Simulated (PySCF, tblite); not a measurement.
# C₄H₁₀GeN₂: geometry, infrared bands and NMR shifts

Aim: predict the infrared bands and NMR shifts of C₄H₁₀GeN₂ (`[GeH3][NH]/N=C\C1CC1`).

Programs: tblite 0.8.0 and PySCF 2.14.0, with density-fitted response routines of our own. Each step states its level of theory. These are calculated values for one molecule in the gas phase, unless marked as measured. Atoms count from 0, in the outputs and in this text.

### 1 Starting geometry

17 atoms, charge 0, multiplicity 1; geometry from: force field or distance geometry start.

Bonds of the start (Å): Ge0–N1 1.90, N1–N2 1.39, N2–C3 1.27, C3–C4 1.47, C4–C5 1.52, C5–C6 1.50, C6–C4 1.47, Ge0–H7 1.54, Ge0–H8 1.53, Ge0–H9 1.52, N1–H10 1.04, C3–H11 1.11, C4–H12 1.11, C5–H13 1.09, C5–H14 1.12, C6–H15 1.09, C6–H16 1.12.

### 2 Optimising the geometry with GFN2-xTB

Job settings and geometry (Å):

```
{"job": {"kind": "relax", "xc": "GFN2-xTB", "basis": "xTB"}, "charge": 0, "multiplicity": 1}
Ge     2.841700     0.556300     0.296500
N      1.285600     0.306300    -0.759600
N      0.849000    -1.008000    -0.889500
C     -0.392300    -1.283700    -0.827800
C     -1.500500    -0.358300    -0.576800
C     -2.034500    -0.467800     0.837500
C     -1.452200     0.813800     0.311600
H      3.470600    -0.828000     0.553900
H      2.551700     1.211100     1.649000
H      3.790300     1.392600    -0.547500
H      0.820200     1.132600    -1.189300
H     -0.666300    -2.355000    -0.942500
H     -2.300000    -0.358000    -1.348500
H     -3.114500    -0.568900     0.978900
H     -1.338300    -0.973000     1.557900
H     -0.564400     1.225100     0.783600
H     -2.253100     1.574900     0.102700
```

On the command line:

```console
> OMP_NUM_THREADS=1 python probes_run.py task.json out
```

The driver reads the jobs from task.json and runs them one after another.

Log:

```text
step      E/eV     max force
  0    -580.77149    2.136
  1    -580.95692    1.005
  2    -581.06497    0.889
  3    -581.12952    0.663
  4    -581.17182    0.575
  5    -581.22240    0.516
  6    -581.24491    0.382
  7    -581.25718    0.282
  8    -581.26818    0.238
  9    -581.27759    0.250
 10    -581.28391    0.167
 11    -581.28828    0.180
 12    -581.29300    0.180
 13    -581.29886    0.190
 14    -581.30457    0.190
 15    -581.30894    0.187
 16    -581.31209    0.134
 17    -581.31436    0.131
 18    -581.31614    0.107
 19    -581.31798    0.123
 20    -581.32014    0.132
 21    -581.32265    0.198
 22    -581.32516    0.200
 23    -581.32724    0.140
 24    -581.32907    0.128
 25    -581.33109    0.158
 26    -581.33338    0.128
 27    -581.33577    0.138
 28    -581.33838    0.130
 29    -581.34160    0.163
 30    -581.34544    0.190
 31    -581.35024    0.150
 32    -581.35573    0.184
 33    -581.36080    0.213
 34    -581.36616    0.174
 35    -581.37146    0.162
 36    -581.37598    0.172
 37    -581.38107    0.199
 38    -581.38726    0.296
 39    -581.39525    0.202
 40    -581.40589    0.227
 41    -581.41276    0.245
 42    -581.42017    0.278
 43    -581.42951    0.267
 44    -581.43636    0.179
 45    -581.44459    0.266
 46    -581.44929    0.237
 47    -581.45787    0.192
 48    -581.46292    0.179
 49    -581.46757    0.138
 50    -581.47041    0.139
 51    -581.47281    0.111
 52    -581.47578    0.136
 53    -581.47794    0.106
 54    -581.47986    0.101
 55    -581.48154    0.103
 56    -581.48352    0.132
 57    -581.48572    0.131
 58    -581.48763    0.107
 59    -581.48905    0.113
 60    -581.49030    0.113
 61    -581.49184    0.098
 62    -581.49370    0.079
 63    -581.49467    0.066
 64    -581.49536    0.056
 65    -581.49592    0.048
 66    -581.49649    0.047
 67    -581.49706    0.054
 68    -581.49764    0.048
 69    -581.49824    0.047
 70    -581.49875    0.050
 71    -581.49906    0.041
 72    -581.49927    0.034
 73    -581.49944    0.032
 74    -581.49966    0.038
 75    -581.49994    0.040
 76    -581.50025    0.040
 77    -581.50049    0.036
 78    -581.50069    0.033
 79    -581.50088    0.036
 80    -581.50112    0.046
 81    -581.50140    0.048
 82    -581.50171    0.046
 83    -581.50204    0.058
 84    -581.50243    0.062
 85    -581.50296    0.064
 86    -581.50366    0.063
 87    -581.50439    0.063
 88    -581.50495    0.056
 89    -581.50575    0.075
 90    -581.50667    0.097
 91    -581.50776    0.112
 92    -581.50891    0.110
 93    -581.51044    0.090
 94    -581.51258    0.110
 95    -581.51419    0.115
 96    -581.51563    0.102
 97    -581.51568    0.082
 98    -581.51664    0.055
 99    -581.51693    0.051
100    -581.51733    0.059
101    -581.51786    0.047
102    -581.51832    0.061
103    -581.51904    0.071
104    -581.51980    0.075
105    -581.52044    0.062
106    -581.52036    0.117
107    -581.52117    0.055
108    -581.52154    0.042
109    -581.52270    0.060
110    -581.52352    0.090
111    -581.52445    0.111
112    -581.52575    0.086
113    -581.52639    0.166
114    -581.52722    0.116
115    -581.52808    0.075
116    -581.52878    0.087
117    -581.52989    0.103
118    -581.53134    0.085
119    -581.53322    0.086
120    -581.52273    0.501
121    -581.53518    0.146
122    -581.53637    0.084
123    -581.53865    0.171
124    -581.54019    0.082
125    -581.54248    0.098
126    -581.54400    0.100
127    -581.54428    0.240
128    -581.54312    0.300
129    -581.54535    0.148
130    -581.54637    0.098
131    -581.54705    0.089
132    -581.54770    0.079
133    -581.54840    0.070
134    -581.54968    0.052
135    -581.55009    0.070
136    -581.55077    0.056
137    -581.55108    0.053
138    -581.55134    0.046
139    -581.55161    0.082
140    -581.55194    0.059
141    -581.55220    0.035
142    -581.55237    0.025
143    -581.55257    0.015
144    -581.55263    0.025
145    -581.55266    0.013
146    -581.55269    0.014
147    -581.55272    0.013
148    -581.55274    0.014
149    -581.55277    0.012
150    -581.55280    0.015
151    -581.55283    0.014
152    -581.55286    0.018
153    -581.55289    0.018
154    -581.55292    0.013
155    -581.55295    0.014
156    -581.55298    0.014
157    -581.55302    0.018
158    -581.55305    0.015
159    -581.55308    0.014
160    -581.55311    0.014
161    -581.55314    0.013
162    -581.55318    0.021
163    -581.55321    0.011
164    -581.55323    0.007
```

Along the way: (not every step is listed)

```
step  energy from step 0 (eV)  largest force (eV/Å)
   0                   0.0000                2.1362
   1                  -0.1854                1.0047
   2                  -0.2935                0.8888
   3                  -0.3580                0.6632
   4                  -0.4003                0.5752
   5                  -0.4509                0.5165
   6                  -0.4734                0.3825
   7                  -0.4857                0.2821
   8                  -0.4967                0.2382
  23                  -0.5557                0.1398
  38                  -0.6158                0.2955
  53                  -0.7065                0.1064
  68                  -0.7262                0.0483
  83                  -0.7305                0.0585
  98                  -0.7452                0.0553
 113                  -0.7549                0.1661
 128                  -0.7716                0.3003
 143                  -0.7811                0.0154
 158                  -0.7816                0.0153
 159                  -0.7816                0.0139
 160                  -0.7816                0.0136
 161                  -0.7817                0.0135
 162                  -0.7817                0.0206
 163                  -0.7817                0.0114
 164                  -0.7817                0.0066
```

Distances of close pairs at the start and the end, largest changes first:

```
  bond  before (Å)  after (Å)  change (Å)
Ge0–N1       1.897      1.816      -0.081
C6–H16       1.124      1.079      -0.045
Ge0–H8       1.530      1.487      -0.044
C5–H14       1.122      1.080      -0.042
Ge0–H7       1.542      1.501      -0.041
 N1–N2       1.391      1.352      -0.039
 C4–C6       1.472      1.508      +0.036
C3–H11       1.112      1.083      -0.029
```

The next job starts from the end point, and lists it.

### 3 Infrared spectrum with GFN2-xTB

Job settings and geometry (Å):

```
{"job": {"kind": "ir", "xc": "GFN2-xTB", "basis": "xTB"}, "charge": 0, "multiplicity": 1}
Ge     3.441294     0.274718    -0.609341
N      1.662396     0.495755    -0.317711
N      1.122182    -0.386871     0.552377
C     -0.126989    -0.547588     0.704717
C     -1.254977     0.101182     0.010667
C     -2.509122    -0.700453    -0.230381
C     -2.514062     0.387865     0.789131
H      3.726026    -0.984263    -1.374652
H      4.078197     0.212323     0.732538
H      3.864817     1.468700    -1.403454
H      1.029998     1.001162    -0.931058
H     -0.393067    -1.275417     1.461212
H     -0.994668     0.822651    -0.755060
H     -3.038511    -0.546288    -1.158357
H     -2.523053    -1.723039     0.115479
H     -2.531197     0.110108     1.832082
H     -3.046260     1.301485     0.571902
```

Log:

```text
mode    cm-1     km/mol
  1      25.9      0.41
  2      50.9      1.06
  3      96.6      0.77
  4     103.4      0.44
  5     180.9      5.18
  6     248.7     13.80
  7     299.1      4.34
  8     451.5    123.70
  9     542.8     89.61
 10     551.9     11.25
 11     573.0     72.58
 12     577.4     31.30
 13     728.1    218.03
 14     762.9    180.32
 15     796.6      1.20
 16     805.2    199.55
 17     830.4      9.13
 18     852.3     98.14
 19     861.7      0.63
 20     889.1      4.26
 21     947.2      2.74
 22    1014.5     47.02
 23    1064.2     66.66
 24    1066.8      1.56
 25    1088.4      1.72
 26    1094.9    166.98
 27    1153.6      0.08
 28    1164.5     83.49
 29    1250.1      5.07
 30    1288.5     69.97
 31    1313.4     11.69
 32    1378.8     51.44
 33    1437.1      0.00
 34    1483.1      1.36
 35    1697.0     37.71
 36    1967.3    218.73
 37    2039.8    439.73
 38    2109.6    388.62
 39    3034.5      6.39
 40    3045.9     49.10
 41    3088.0     20.57
 42    3088.6     23.66
 43    3091.7     13.36
 44    3110.0     66.78
 45    3282.3     16.08
```

The strongest bands and the atoms that carry them (share of the mass-weighted mode):

```
cm⁻¹  km/mol                                atoms
 452   123.7                    H10 52 %, N1 13 %
 728   218.0  N1 23 %, H9 22 %, N2 13 %, H10 12 %
 763   180.3            H8 39 %, H9 29 %, N1 12 %
 805   199.6            H9 51 %, H7 27 %, H8 15 %
1095   167.0                     N1 39 %, N2 18 %
1967   218.7                     H7 77 %, H9 18 %
2040   439.7            H9 66 %, H7 22 %, H8 10 %
2110   388.6                     H8 84 %, H9 14 %
```

### 4 Shielding tensors: PBE0/pcSseg-1

Settings changed since step 3:

```diff
@@ -1,2 +1,2 @@
-{"job": {"kind": "ir", "xc": "GFN2-xTB", "basis": "xTB"}, "charge": 0, "multiplicity": 1}
+{"job": {"kind": "nmr", "xc": "PBE0", "basis": "pcSseg-1"}, "charge": 0, "multiplicity": 1}
 Ge     3.441294     0.274718    -0.609341
```

With the program's defaults for keys left out, this is: GIAO PBE0/pcSseg-1 NMR shielding, non-relativistic, gas phase.

Log:

```text
coarse grid: 63096 points
cycle   1  E = -2343.9732448902  dE =  3.427e-01  |g| = 8.896e-01  |ddm| = 3.850e+00
cycle   2  E = -2343.9646364125  dE =  8.608e-03  |g| = 8.696e-01  |ddm| = 9.591e-01
cycle   3  E = -2344.0379172482  dE = -7.328e-02  |g| = 9.387e-02  |ddm| = 5.345e-01
cycle   4  E = -2344.0387063519  dE = -7.891e-04  |g| = 5.303e-02  |ddm| = 9.488e-02
cycle   5  E = -2344.0393036713  dE = -5.973e-04  |g| = 1.142e-02  |ddm| = 5.105e-02
cycle   6  E = -2344.0393313482  dE = -2.768e-05  |g| = 4.216e-03  |ddm| = 1.431e-02
cycle   7  E = -2344.0393348767  dE = -3.528e-06  |g| = 7.482e-04  |ddm| = 3.840e-03
final grid: 133576 points
cycle   8  E = -2344.0393232360  dE =  5.042e-08  |g| = 1.098e-03  |ddm| = 2.467e-03
cycle   9  E = -2344.0393228038  dE =  4.323e-07  |g| = 1.835e-03  |ddm| = 2.286e-03
cycle  10  E = -2344.0393234673  dE = -6.636e-07  |g| = 1.723e-04  |ddm| = 1.513e-03
cycle  11  E = -2344.0393234743  dE = -6.907e-09  |g| = 3.962e-05  |ddm| = 1.852e-04
cycle  12  E = -2344.0393234746  dE = -3.392e-10  |g| = 8.187e-06  |ddm| = 3.523e-05
converged SCF energy = -2344.0393234746

GIAO shielding tensors (ppm)
atom      isotropic    diamagn.    paramagn.     s11        s22        s33       span
  0 Ge    1476.805    2754.577   -1277.772   1343.140   1450.288   1636.988    293.847
  1 N      158.157     326.227    -168.070     63.757    162.305    248.409    184.652
  2 N     -107.472     322.157    -429.629   -396.618   -124.700    198.904    595.522
  3 C       45.100     249.052    -203.953    -54.364     84.940    104.722    159.086
  4 C      179.846     248.184     -68.338    130.674    189.098    219.766     89.093
  5 C      179.509     253.955     -74.446    150.865    178.072    209.590     58.725
  6 C      179.600     254.486     -74.886    151.306    178.026    209.468     58.161
  7 H       26.996      28.363      -1.368     19.824     22.598     38.564     18.740
  8 H       27.049      28.457      -1.409     20.274     22.685     38.186     17.912
  9 H       27.268      28.320      -1.052     20.762     22.774     38.269     17.508
 10 H       26.737      35.950      -9.213     18.536     30.072     31.604     13.068
 11 H       26.197      32.422      -6.224     22.076     25.265     31.252      9.176
 12 H       30.352      33.641      -3.289     22.084     30.868     38.104     16.020
 13 H       30.983      30.753       0.230     25.333     26.898     40.718     15.386
 14 H       31.376      31.554      -0.178     25.965     28.098     40.064     14.099
 15 H       31.348      31.518      -0.170     25.864     28.095     40.085     14.221
 16 H       30.961      30.728       0.234     25.266     26.897     40.721     15.455
```

It took 38 s on 1 thread of Arm Neoverse V1, shared host; peak memory 0.99 GiB.

The references, computed at this level on geometries of the same kind, shield at (ppm): 1H TMS 31.72, 13C TMS 186.9, 15N NH3 267.7, 73Ge GeMe4 1331. Their shielding less the atom's gives the shift. The references are single molecules in the gas phase, so shifts against H2O, NH3, PH3, H3PO4 or CFCl3 are not on the usual liquid scales and can be off by tens of ppm. Atoms listed in one row are averaged.

```
     atoms                               environment  σ (ppm)  δ (ppm)
        C3                                C=N carbon     45.1    141.8
    C5, C6                three-membered-ring carbon    179.6      7.4
        C4                three-membered-ring carbon    179.8      7.1
       H11                  hydrogen on a C=N carbon    26.20     5.52
       H10    hydrogen on a nitrogen bonded to Ge, N    26.74     4.98
H7, H8, H9       hydrogen on a germanium bonded to N    27.10     4.61
       H12  hydrogen on a three-membered-ring carbon    30.35     1.37
  H13, H16  hydrogen on a three-membered-ring carbon    30.97     0.74
  H14, H15  hydrogen on a three-membered-ring carbon    31.36     0.36
       Ge0                germanium bonded to N, 3 H     1477     -146
        N2                            imine nitrogen   -107.5    375.2
        N1               nitrogen bonded to Ge, N, H    158.2    109.6
```

Charges from the same density, by scheme (e):

```
 atoms  Mulliken    IAO  Hirshfeld  ESP fit
   Ge0      0.51   0.66       0.35     0.36
    N1     -0.56  -0.50      -0.19    -0.25
    N2     -0.23  -0.18      -0.12    -0.40
    C3      0.16  -0.06      -0.01     0.07
    C4     -0.34  -0.17      -0.05    -0.05
C5, C6     -0.18  -0.28      -0.08    -0.29
```

Mayer bond orders: Ge0–N1 0.80, N1–N2 1.02, N2–C3 1.88, C3–C4 0.99, C4–C5 0.93, C5–C6 0.97, C6–C4 0.93.

Ring of atoms C4, C5, C6: NICS(0) -42.6, NICS(1) -8.4, NICS(1)zz -22.8 ppm (means of both faces).

In rings of three or four atoms NICS is ruled by the nearby σ bonds, so it says little on aromaticity.

The fields below are evaluated on a grid from the run's orbitals.

Frontier orbitals at PBE0/pcSseg-1, with the share of their density that lies nearest to each atom:

```
orbital  energy (eV)                    lies on
   HOMO        -6.05  N1 38 %; C3 21 %; N2 14 %
   LUMO         0.49           N2 30 %; C3 26 %
```

ELF in a plane through or near 9 of the atoms.

Values, 10 rows by 14 columns:
```
0.00 0.00 0.00 0.00 0.00 0.00 0.00 0.00 0.00 0.00 0.00 0.00 0.00 0.00
0.00 0.00 0.00 0.00 0.00 0.00 0.00 0.00 0.00 0.00 0.00 0.00 0.00 0.00
0.00 0.00 0.84 0.88 0.01 0.01 0.01 0.06 0.16 0.00 0.00 0.00 0.00 0.00
0.00 0.23 1.00 1.00 0.03 0.65 0.83 0.89 0.96 0.02 0.08 0.00 0.00 0.00
0.00 0.06 0.80 0.19 0.48 0.41 0.58 0.44 0.43 0.43 0.54 0.06 0.00 0.00
0.00 0.01 0.30 0.57 0.29 0.54 0.62 0.61 0.54 0.53 0.68 0.10 0.00 0.00
0.00 0.02 0.85 0.94 0.06 0.86 0.61 0.36 0.53 0.07 0.13 0.01 0.00 0.00
0.00 0.00 0.43 0.75 0.01 0.77 0.32 0.93 0.99 0.00 0.00 0.00 0.00 0.00
0.00 0.00 0.00 0.01 0.00 0.00 0.00 0.29 0.55 0.00 0.00 0.00 0.00 0.00
0.00 0.00 0.00 0.00 0.00 0.00 0.00 0.00 0.00 0.00 0.00 0.00 0.00 0.00
```
The map spans 13.5 Å across and 8.9 Å up, centred on the molecule. Atoms in the plane (x, y in Å): Ge0 (-3.5, 0.0), N1 (-1.7, 0.3), N2 (-1.0, -0.8), C3 (0.3, -0.9), C4 (1.2, 0.3), H9 (-4.1, 1.4), H10 (-1.2, 1.2), H11 (0.7, -1.8), H12 (0.8, 1.3).

On the surface of density 0.002 e/bohr³ the electrostatic potential runs from -1.57 V near N2 to 1.44 V near H10.

### 5 Outcome

| quantity | value |
| --- | --- |
| strongest single infrared mode (GFN2-xTB) | 2040 cm⁻¹, 440 km/mol |
| zero-point energy (GFN2-xTB) | 80.8 kcal/mol |
| 13C shifts against TMS (PBE0/pcSseg-1, means over atoms taken as alike) | 141.8, 7.4, 7.1 ppm |
| 1H shifts against TMS (PBE0/pcSseg-1, means over atoms taken as alike) | 5.52, 4.98, 4.61, 1.37, 0.74, 0.36 ppm |
| 73Ge shifts against GeMe4 (PBE0/pcSseg-1) | -146 ppm |
| 15N shifts against NH3 (PBE0/pcSseg-1) | 375.2, 109.6 ppm |
| surface potential, least and greatest | -1.57 V and 1.44 V |

Relaxing lowered the energy by 0.782 eV in 164 steps; the close pair that moved most is Ge0–N1, from 1.897 to 1.816 Å. No mode is imaginary among the 45: a minimum at this level. The strongest single mode, at 2040 cm⁻¹, moves mainly H9. GFN2-xTB is a fitted tight-binding method: band positions and strengths are rough. Its intensities can rank the bands wrongly. At PBE0/pcSseg-1: The widest tensor belongs to N2: span 596 ppm, with a paramagnetic part of -430 ppm. Spin-orbit coupling is left out, which matters for shieldings and couplings at and beside the heavy atoms.
